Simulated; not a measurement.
## C4H7GeP, SMILES [PH2][GeH]1[CH]=CC=[CH]1: a geometry optimisation, step by step

Computed with the Python package of the program (0.2.0).

The script reads `c4h7gep.xyz`:
```text
13

P     2.66300    0.13110   -0.48780
Ge    0.50980   -0.50910   -0.89950
C    -0.38240   -1.00360    0.70470
C    -1.33420   -0.13190    1.01820
C    -1.49060    0.99300    0.08140
C    -0.65930    0.98900   -0.95450
H     2.33000    0.77340    0.77190
H     3.02030   -1.13500    0.12830
H     0.32310   -1.51050   -2.06720
H    -0.14800   -1.87610    1.29960
H    -1.94940   -0.24210    1.90140
H    -2.22940    1.77030    0.22530
H    -0.65280    1.75160   -1.72170
```

At the Python prompt:
```pycon
>>> import itertools
>>> import dft as az
>>> from ase.data import atomic_numbers, covalent_radii
>>> import numpy as np
>>> BASIS_SET = 'def2-SVP'
>>> FUNCTIONAL = 'pbe0'
>>> c4h7gep = az.Crystal.molecule_from_extxyz('c4h7gep.xyz')
>>> base = c4h7gep.calculation().basis(gaussian=BASIS_SET).functional(FUNCTIONAL)
>>> symbols = [site.symbol for site in c4h7gep.cartesian_sites]
>>> start = np.array([site.position_ang for site in c4h7gep.cartesian_sites], dtype=float)
>>> def progress(event):
...     if event['event'] == 'relax_step':
...         row = event['data']
...         print(f'step {row["step"]:3d}  E = {row["lagrangian_ev"]:.6f} eV  largest force component {row["allowed_force_max_ev_ang"]:.4f} eV/A')
...
>>> rep = base.relax(force_tolerance=0.02).session().plan().execute(on_event=progress).report
step   1  E = -70038.969291 eV  largest force component 1.5113 eV/A
step   2  E = -70039.148489 eV  largest force component 0.5310 eV/A
step   3  E = -70039.184637 eV  largest force component 0.1303 eV/A
step   4  E = -70039.187744 eV  largest force component 0.0662 eV/A
step   5  E = -70039.189002 eV  largest force component 0.0392 eV/A
step   6  E = -70039.189874 eV  largest force component 0.0444 eV/A
step   7  E = -70039.190380 eV  largest force component 0.0295 eV/A
step   8  E = -70039.190630 eV  largest force component 0.0214 eV/A
step   9  E = -70039.190656 eV  largest force component 0.0155 eV/A
>>> end = np.array(rep['positions_ang'])
>>> print('reference energy %16.6f eV' % rep['reference_energy_ev'])
reference energy    -70039.190686 eV
>>> print('total energy     %16.6f eV' % rep['free_energy_ev'])
total energy        -70039.190686 eV
>>> print('occupied orbitals outside the frozen core (up, down):', rep['n_occupied'], ' frozen:', rep['n_frozen'], ' virtual:', rep['n_virtual'])
occupied orbitals outside the frozen core (up, down): [39, 39]  frozen: 0  virtual: [102, 102]
>>> radius = [covalent_radii[atomic_numbers[s]] for s in symbols]
>>> span = lambda where, i, j: np.linalg.norm(where[i] - where[j])
>>> bonded = [(i, j) for i, j in itertools.combinations(range(len(symbols)), 2) if min(span(start, i, j), span(end, i, j)) < 1.2 * (radius[i] + radius[j])]
>>> print('pair        before    after (A)')
pair        before    after (A)
>>> for i, j in bonded:
...     print(f'{symbols[i]}{i}-{symbols[j]}{j}'.ljust(10), f'{span(start, i, j):8.4f} {span(end, i, j):8.4f}')
...
P0-Ge1       2.2838   2.3298
P0-H6        1.4527   1.4287
P0-H7        1.4527   1.4303
Ge1-C2       1.9011   1.9461
Ge1-C5       1.9011   1.9452
Ge1-H8       1.5496   1.5403
C2-C3        1.3282   1.3481
C2-H9        1.0817   1.0916
C3-C4        1.4722   1.4798
C3-H10       1.0820   1.0963
C4-C5        1.3282   1.3480
C4-H11       1.0820   1.0962
C5-H12       1.0818   1.0916
>>> with open('c4h7gep_opt.xyz', 'w') as handle:
...     handle.write(f'{len(symbols)}\nrelaxed C4H7GeP\n')
...     handle.writelines(f'{s:2s} {x:11.6f} {y:11.6f} {z:11.6f}\n' for s, (x, y, z) in zip(symbols, end))
...
19
```

`c4h7gep_opt.xyz`, as written:
```text
13
relaxed C4H7GeP
P     2.740505    0.141380   -0.555505
Ge    0.516280   -0.497253   -0.825789
C    -0.432320   -1.060695    0.777333
C    -1.394638   -0.145679    1.009976
C    -1.523256    0.983845    0.062638
C    -0.669092    1.037410   -0.978862
H     2.508889    0.713946    0.732825
H     3.131232   -1.126305   -0.020534
H     0.449612   -1.490894   -2.000821
H    -0.260653   -1.923744    1.423362
H    -2.078726   -0.204082    1.864695
H    -2.300654    1.737278    0.234767
H    -0.687079    1.834894   -1.723984
```

The settings weren't tested for convergence. The end point is the stationary point reached from this start; no frequency run checks that it is a minimum, and the basis set is modest. Wall time of the script: 110 s on 1 thread of Arm Neoverse V1, with other jobs on the host, peak memory 0.48 GiB.

(Lines on the test bed's own set-up are left out of the output.)
